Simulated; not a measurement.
# interstitial B in W: molecular dynamics, part 2 of 3

The plan is to see whether the interstitial stays in its void or moves on. The start is relaxed first. Runs: 200 steps of 1 fs at constant energy, with velocities drawn for 2400 K; 300 steps of 1 fs under a Langevin thermostat at 1680 K. The host cell (bcc) has 16 atoms; the extra atom is the last.

DFT LDA, plane waves, PAW, scalar-relativistic, no spin polarisation. The steps go on from the part before.

## Step 6: Frames and traces

One step in 11; energies are changes from step 0; msd is the mean square displacement from the start, the centre of mass held:

```
time (fs)  T (K)  potential energy change (meV/atom)  total energy change (meV/atom)  msd B (Å²)  msd W (Å²)
      0.0   2400                                 0.0                            0.00       0.000       0.000
     11.0   2007                                47.9                            0.06       0.060       0.003
     22.0   1488                               111.0                            0.06       0.052       0.012
     33.0   1019                               168.1                            0.06       0.015       0.023
     44.0    580                               221.5                            0.10       0.054       0.033
     55.0    639                               214.3                            0.06       0.018       0.039
     66.0    783                               196.8                            0.05       0.045       0.041
     77.0    799                               194.8                            0.06       0.171       0.041
     88.0    891                               183.6                            0.06       0.217       0.038
     99.0    931                               178.8                            0.05       0.172       0.034
    110.0    997                               170.7                            0.08       0.083       0.030
    121.0   1284                               135.7                            0.02       0.015       0.024
    132.0   1351                               127.7                            0.08       0.046       0.018
    143.0   1619                                95.1                            0.02       0.024       0.013
    154.0   1522                               106.9                            0.08       0.056       0.011
    165.0   1641                                92.3                            0.03       0.009       0.011
    176.0   1509                               108.5                            0.05       0.039       0.014
    187.0   1214                               144.3                            0.07       0.078       0.019
    198.0   1053                               164.0                            0.04       0.015       0.024
    200.0   1009                               169.2                            0.05       0.010       0.025
```

time (fs), T (K) and a bar:
```
      0.0       2400 ##############################
      9.0       2116 #########################
     17.0       1696 ##################
     26.0       1331 ############
     35.0        920 #####
     43.0        601 
     52.0        589 
     61.0        741 ###
     70.0        784 ###
     78.0        804 ####
     87.0        877 #####
     96.0        954 ######
    104.0        901 #####
    113.0       1094 ########
    122.0       1288 ############
    130.0       1310 ############
    139.0       1555 ################
    148.0       1606 #################
    157.0       1512 ###############
    165.0       1641 #################
    174.0       1571 ################
    183.0       1296 ############
    191.0       1156 #########
    200.0       1009 #######
```

Pair distribution over the second half of the run:

```
r (Å)  g W–W  g W–B
 0.68   0.00   0.00
 0.84   0.00   0.00
 1.00   0.00   0.00
 1.16   0.00   0.00
 1.32   0.00   0.00
 1.48   0.00   0.00
 1.64   0.00   0.00
 1.80   0.00   0.74
 1.96   0.00   4.12
 2.12   0.00   2.00
 2.28   0.02   2.85
 2.44   0.45   0.83
 2.60   2.89   0.02
 2.76   4.01   0.00
 2.92   1.99   0.01
 3.08   2.12   0.07
```

First peaks of g(r) that rise above 1 (not always the tallest), and, where a minimum follows, the mean number of second-named atoms round a first-named one up to the next minimum:

```
pair  peak (Å)  height  minimum (Å)  neighbours
 W–W      2.68     4.2            -           -
 W–B      1.96     4.1         2.68         0.4
```

## Step 7: Snapshots as a file

Extended XYZ, with forces in eV/Å:

```xyz
17
Lattice="6.320 0.000 0.000 0.000 6.320 0.000 0.000 0.000 6.320" Properties=species:S:1:pos:R:3:forces:R:3 pbc="T T T" time_fs=33.0 T=1019 dE=2.8577
W    -0.135   -0.038   -0.047    2.387    0.207    0.477
W     3.170    0.043   -0.064   -0.557   -1.782    0.657
W     0.013    3.272    0.030   -0.411   -2.535    0.984
W    -0.064   -0.153    3.193    0.809    3.225   -0.511
W     1.587    1.415    1.501   -2.915    0.234    0.163
W     3.265    3.064    0.319   -0.921    1.252   -2.862
W     3.047    0.021    3.163    1.290   -1.747   -0.374
W     4.890    1.448    1.536    1.234   -0.228    0.590
W     0.124    3.292    3.294   -1.633   -3.679   -2.667
W     1.505    4.744    1.594    0.706    0.207    0.077
W     1.592    1.485    4.736   -0.536    1.328    0.086
W     3.260    2.819    2.702   -0.494    3.238    4.314
W     4.715    4.831    1.602    0.349   -0.799   -0.181
W     4.789    1.547    4.782   -0.592    0.738   -1.161
W     1.438    4.709    4.835    3.443    0.205   -0.395
W     4.767    4.691    4.670   -2.751   -0.463    0.770
B     3.057    3.117    4.673    0.592    0.597    0.034
17
Lattice="6.320 0.000 0.000 0.000 6.320 0.000 0.000 0.000 6.320" Properties=species:S:1:pos:R:3:forces:R:3 pbc="T T T" time_fs=67.0 T=785 dE=3.3413
W    -0.147   -0.023   -0.044    2.269   -0.599   -0.111
W     3.150    0.043   -0.099   -0.170   -1.184    1.140
W     0.006    3.299    0.099   -0.066   -1.991   -0.106
W    -0.084   -0.099    3.185    1.248    1.460    0.168
W     1.519    1.383    1.440   -0.215    1.640    0.975
W     3.318    3.075    0.185   -1.301    0.190    2.411
W     2.998    0.001    3.164    1.521   -0.933   -0.547
W     5.018    1.425    1.528   -2.173    1.062    0.496
W     0.162    3.281    3.307   -1.815   -2.620   -2.242
W     1.531    4.733    1.618    0.599   -0.265    0.153
W     1.556    1.492    4.743    0.270    1.999   -0.042
W     3.333    2.688    2.782   -0.615    2.792   -0.869
W     4.642    4.856    1.620    0.941   -1.388   -0.188
W     4.821    1.582    4.768   -0.943    0.145   -0.893
W     1.451    4.748    4.908    2.016   -0.114   -1.460
W     4.688    4.695    4.645   -0.075    0.687    0.821
B     3.121    3.304    4.601   -1.491   -0.880    0.296
17
Lattice="6.320 0.000 0.000 0.000 6.320 0.000 0.000 0.000 6.320" Properties=species:S:1:pos:R:3:forces:R:3 pbc="T T T" time_fs=100.0 T=921 dE=3.0592
W    -0.040   -0.041   -0.044   -0.432   -0.666   -0.001
W     3.125   -0.024   -0.069    0.655    0.509    1.259
W    -0.008    3.216    0.156    0.150    0.085   -2.041
W    -0.039    0.028    3.186    0.494   -2.139    0.473
W     1.441    1.437    1.435    3.013    0.791    1.447
W     3.299    3.103    0.153   -0.992   -0.130    2.833
W     3.036   -0.071    3.135    0.980    0.780   -0.219
W     5.027    1.451    1.542   -3.606   -0.197   -0.655
W     0.095    3.128    3.197   -0.995    1.141   -0.038
W     1.586    4.714    1.647   -0.628   -0.077   -0.116
W     1.521    1.586    4.751   -0.481   -1.491    0.225
W     3.370    2.720    2.844   -0.873    1.827   -3.356
W     4.626    4.808    1.628    2.156   -0.340   -0.122
W     4.805    1.618    4.713   -0.955   -0.927    0.811
W     1.550    4.802    4.909   -1.393   -0.572   -1.954
W     4.584    4.713    4.668    1.296   -0.620    0.399
B     2.784    3.134    4.580    1.609    2.026    1.056
17
Lattice="6.320 0.000 0.000 0.000 6.320 0.000 0.000 0.000 6.320" Properties=species:S:1:pos:R:3:forces:R:3 pbc="T T T" time_fs=133.0 T=1378 dE=2.1157
W     0.054   -0.087   -0.042   -1.326    0.803    0.767
W     3.132   -0.064    0.025    0.464    1.081   -0.200
W    -0.015    3.129    0.107    0.212    0.632   -2.043
W     0.035    0.055    3.205   -0.466   -1.892   -0.541
W     1.504    1.528    1.507    0.415   -1.547    0.684
W     3.222    3.120    0.286   -1.114   -0.145   -0.910
W     3.128   -0.101    3.097    0.043    1.569    0.797
W     4.856    1.459    1.524    0.245   -2.083   -0.961
W    -0.022    3.026    3.082    0.720    2.550    1.724
W     1.605    4.694    1.668   -1.636    0.755   -0.551
W     1.500    1.656    4.758    1.862   -0.197   -0.483
W     3.341    2.862    2.780   -2.157    1.388    1.349
W     4.729    4.743    1.625    2.007    0.977   -0.456
W     4.740    1.605    4.697   -0.301   -0.881    1.081
W     1.575    4.831    4.814   -0.412   -2.026   -1.062
W     4.572    4.723    4.713    3.966    1.313    0.105
B     3.201    3.310    4.662   -2.522   -2.297    0.700
17
Lattice="6.320 0.000 0.000 0.000 6.320 0.000 0.000 0.000 6.320" Properties=species:S:1:pos:R:3:forces:R:3 pbc="T T T" time_fs=167.0 T=1663 dE=1.5242
W     0.075   -0.100   -0.003   -0.493    0.895   -0.238
W     3.163   -0.060    0.106   -0.487   -0.568   -1.962
W    -0.019    3.076   -0.051    0.032    0.578    0.620
W     0.081   -0.025    3.197   -1.127    0.209   -0.442
W     1.590    1.536    1.617   -2.707   -1.904   -0.623
W     3.101    3.142    0.399    0.784    0.784   -3.777
W     3.228   -0.060    3.106   -0.638    0.126    1.290
W     4.690    1.372    1.466    2.920    0.693    1.324
W    -0.114    3.057    3.057    1.346    0.551    1.346
W     1.540    4.720    1.658   -0.519    1.014   -0.989
W     1.541    1.672    4.744    0.439   -2.004   -0.191
W     3.212    3.100    2.793    0.532    0.676    2.694
W     4.934    4.726    1.599   -1.726    0.445   -0.465
W     4.654    1.542    4.735    0.792   -0.172   -0.073
W     1.575    4.752    4.656    0.631   -1.098    1.114
W     4.711    4.738    4.764   -0.083   -1.103   -0.220
B     3.121    3.109    4.736    0.303    0.875    0.593
17
Lattice="6.320 0.000 0.000 0.000 6.320 0.000 0.000 0.000 6.320" Properties=species:S:1:pos:R:3:forces:R:3 pbc="T T T" time_fs=200.0 T=1009 dE=2.8771
W     0.068   -0.061    0.021    0.263    0.617   -1.785
W     3.169   -0.079    0.084   -0.596   -0.635   -1.324
W    -0.016    3.052   -0.173    0.509   -0.032    2.667
W     0.066   -0.093    3.169   -0.785    1.778    1.082
W     1.547    1.450    1.693   -0.621    1.038   -1.142
W     3.016    3.197    0.345    0.931   -0.491    2.713
W     3.287   -0.009    3.178   -1.442   -1.009   -0.055
W     4.678    1.324    1.477    1.504    3.199    1.891
W    -0.128    3.119    3.106    1.597   -1.653   -0.098
W     1.452    4.794    1.593    1.704   -0.719   -0.656
W     1.600    1.578    4.723   -0.044   -0.865    0.099
W     3.102    3.354    2.939    1.521   -1.913   -3.771
W     5.038    4.733    1.546   -4.611   -0.953   -0.332
W     4.611    1.476    4.771    1.676    0.989   -0.585
W     1.598    4.628    4.566   -0.195    1.610    2.853
W     4.868    4.722    4.799   -2.001   -0.429   -0.812
B     3.202    3.162    4.816    0.588   -0.530   -0.744
```

On run 1: The temperature starts at 2400 K and averages 1342 K in the second half, where it ranges from 901 to 1666 K; a mean near half the start is what vibrations about a minimum give, since they share energy equally between motion and strain. The total energy strays from its start by at most 0.10 meV/atom, under 0.1 % of the mean kinetic energy, which is good for a step of 1 fs. The farthest move is 0.47 Å, against a mean nearest distance of 2.6 Å at the start: no atom has changed site so far. The interstitial B17 strays up to 0.47 Å from where this run began and ends 0.10 Å from it (the host's drift taken out), so it has kept its site.

## Step 8: Run 2

300 steps of 1 fs under a Langevin thermostat at 1680 K, starting from the last frame of an earlier run, with new velocities.

The input, input.yaml:

```yaml
accuracy: low
crystal:
  lattice:
    - [6.32, 0.0, 0.0]
    - [0.0, 6.32, 0.0]
    - [0.0, 0.0, 6.32]
  atoms:
    - { symbol: W, position: [0.01074625, -0.00959725, 0.00327856] }
    - { symbol: W, position: [0.50138679, -0.01242953, 0.01335079] }
    - { symbol: W, position: [-0.00254591, 0.4829593, -0.02740596] }
    - { symbol: W, position: [0.01044176, -0.01470856, 0.50145582] }
    - { symbol: W, position: [0.24471441, 0.2294797, 0.26781367] }
    - { symbol: W, position: [0.47715098, 0.50584169, 0.05465935] }
    - { symbol: W, position: [0.5200889, -0.00134768, 0.50290361] }
    - { symbol: W, position: [0.74021192, 0.20953646, 0.2336852] }
    - { symbol: W, position: [-0.02023868, 0.49348593, 0.49140163] }
    - { symbol: W, position: [0.22979321, 0.75852088, 0.25204557] }
    - { symbol: W, position: [0.2532423, 0.24969663, 0.74734871] }
    - { symbol: W, position: [0.49080224, 0.53077222, 0.46502179] }
    - { symbol: W, position: [0.79718895, 0.74882909, 0.2445658] }
    - { symbol: W, position: [0.72966625, 0.23348176, 0.75494282] }
    - { symbol: W, position: [0.25282908, 0.7322472, 0.72247182] }
    - { symbol: W, position: [0.77024741, 0.74716003, 0.75936355] }
    - { symbol: B, position: [0.50659389, 0.50033698, 0.76197378] }
basis:
  ecutwfc: 420.0
kpoints:
  mp_grid: { grid: [2, 2, 2] }
hamiltonian:
  xc: lda
  pseudopotentials: { kind: paw, paw: { folder: soft_1 } }
scf:
  occupations: { method: fermi_dirac, width: 0.05 }
  lower_state_search: "off"
md:
  timestep: 1
  n_steps: 300
  ensemble: nvt_langevin
  temperature: 1680.0
  initial_velocities: maxwell_boltzmann
  seed: 339782
  friction: 0.01
```

Command:

```sh
$ dft run input.yaml --threads 2 --pin off --max-ram 5120MiB --backend cpu --events-out ev --progress --plain --runs-dir out
```

Output, shortened:

```text
Warning: md: disabling space-group detection — thermal motion breaks the input geometry's symmetry, so no spatial operation reduces the k-mesh or symmetrises the density; time reversal is kept, so that k and −k are solved as one point where they differ and the mesh holds both, and exact [...]
Warning: <dir> the record states the generating functional pbe (its physics header spells it `PBE`), which answers neither for hamiltonian.xc's functional nor for the lda family's — results may be inconsistent (PPs are generated against a specific XC)
[...]
Warning: RAYON_NUM_THREADS=2 ignored (pool sized by the plan → 2); use --threads N
[...]
Pseudopotentials: kind: paw
[...]
md step     9: t =     9.00 fs  T =  1379.2 K  F+E_penalty+E_count = -162235.67108653 eV  E_kin = 3.030760 eV  (4 SCF iters)
[...]
md step    18: t =    18.00 fs  T =  1213.9 K  F+E_penalty+E_count = -162235.64961753 eV  E_kin = 2.667410 eV  (5 SCF iters)
[...]
md step    27: t =    27.00 fs  T =  1610.5 K  F+E_penalty+E_count = -162235.67003186 eV  E_kin = 3.538962 eV  (5 SCF iters)
[...]
md step    36: t =    36.00 fs  T =  2237.5 K  F+E_penalty+E_count = -162236.07236981 eV  E_kin = 4.916667 eV  (4 SCF iters)
md step    37: t =    37.00 fs  T =  2267.3 K  F+E_penalty+E_count = -162236.10771217 eV  E_kin = 4.982254 eV  (5 SCF iters)
md step    38: t =    38.00 fs  T =  2097.9 K  F+E_penalty+E_count = -162236.12693824 eV  E_kin = 4.610005 eV  (4 SCF iters)
```

## Step 9: More of the same log: dynamics from the last frame of the run before

Output, continued, shortened:

```text
md step    39: t =    39.00 fs  T =  2093.9 K  F+E_penalty+E_count = -162236.13416302 eV  E_kin = 4.601256 eV  (5 SCF iters)
[...]
md step    62: t =    62.00 fs  T =  1474.6 K  F+E_penalty+E_count = -162235.38567498 eV  E_kin = 3.240363 eV  (5 SCF iters)
[...]
md step    85: t =    85.00 fs  T =  1252.4 K  F+E_penalty+E_count = -162235.48115118 eV  E_kin = 2.751967 eV  (4 SCF iters)
[...]
  atom   3  W      2.16590025     1.83398668    -1.15284525
  atom   4  W     -0.80695479     1.72840293    -0.75518326
  atom   5  W      0.86927886    -0.62477881     2.87287076
  atom   6  W     -0.80993069    -3.32195487    -3.96048610
  atom   7  W     -1.43557350     0.21876252    -0.91884789
  atom   8  W     -1.96961590    -1.73180200     0.91534526
[...]
--- MD trajectory: 300 steps, t = 0.0 → 300.0 fs ---
  final state: T = 1919.5 K   F+E_penalty+E_count = -162235.87304332 eV   E_kin = 4.217997 eV
```

Wall time 29 min (2 threads of Arm Neoverse V1, shared host); peak memory 0.84 GiB.

## Step 10: What the atoms did

One step in 16; energies are changes from step 0; msd is the mean square displacement from the start, the centre of mass held:

```
time (fs)  T (K)  potential energy change (meV/atom)  msd B (Å²)  msd W (Å²)
      0.0   1581                                 0.0       0.000       0.000
     16.0   1077                                 9.6       0.015       0.004
     32.0   1848                                -4.6       0.018       0.017
     48.0   1521                                -2.4       0.071       0.037
     64.0   1565                                24.7       0.101       0.058
     80.0   1201                                19.1       0.021       0.073
     96.0   1269                                24.7       0.037       0.079
    112.0   1565                                16.5       0.048       0.079
    128.0   1495                                14.5       0.022       0.077
    144.0   1447                                54.7       0.031       0.080
    160.0    887                                95.3       0.039       0.081
    176.0   1480                                62.4       0.038       0.074
    192.0   2232                                30.9       0.017       0.066
    208.0   1714                               117.2       0.148       0.060
    224.0   1872                                79.2       0.045       0.053
    240.0   1775                                60.2       0.020       0.049
    256.0   1753                                71.4       0.056       0.048
    272.0   1769                                82.0       0.109       0.046
    288.0   1606                                34.5       0.134       0.041
    300.0   1920                                -3.1       0.066       0.040
```

time (fs), T (K) and a bar:
```
      0.0       1581 ################
     13.0       1198 ########
     26.0       1571 ################
     39.0       2094 ###########################
     52.0       1630 #################
     65.0       1583 ################
     78.0       1135 ######
     91.0       1393 ############
    104.0       1481 ##############
    117.0       1615 #################
    130.0       1383 ############
    143.0       1405 ############
    157.0        851 
    170.0       1251 #########
    183.0       2005 #########################
    196.0       2221 ##############################
    209.0       1607 #################
    222.0       1783 ####################
    235.0       1852 ######################
    248.0       2112 ############################
    261.0       1537 ###############
    274.0       1870 ######################
    287.0       1631 #################
    300.0       1920 #######################
```

Pair distribution over the second half of the run:

```
r (Å)  g W–W  g W–B
 0.68   0.00   0.00
 0.84   0.00   0.00
 1.00   0.00   0.00
 1.16   0.00   0.00
 1.32   0.00   0.00
 1.48   0.00   0.00
 1.64   0.00   0.00
 1.80   0.00   1.08
 1.96   0.00   3.28
 2.12   0.00   2.79
 2.28   0.06   2.27
 2.44   0.73   0.75
 2.60   2.64   0.33
 2.76   4.04   0.00
 2.92   2.06   0.00
 3.08   2.04   0.00
```

First peaks of g(r) that rise above 1 (not always the tallest), and, where a minimum follows, the mean number of second-named atoms round a first-named one up to the next minimum:

```
pair  peak (Å)  height  minimum (Å)  neighbours
 W–W      2.76     4.0            -           -
 W–B      2.04     3.4         2.76         0.4
```

Maxima of the velocity power spectrum (cm⁻¹, relative height; resolution about 220 cm⁻¹): 170 (100).

(Part 2 of 3 ends here.)
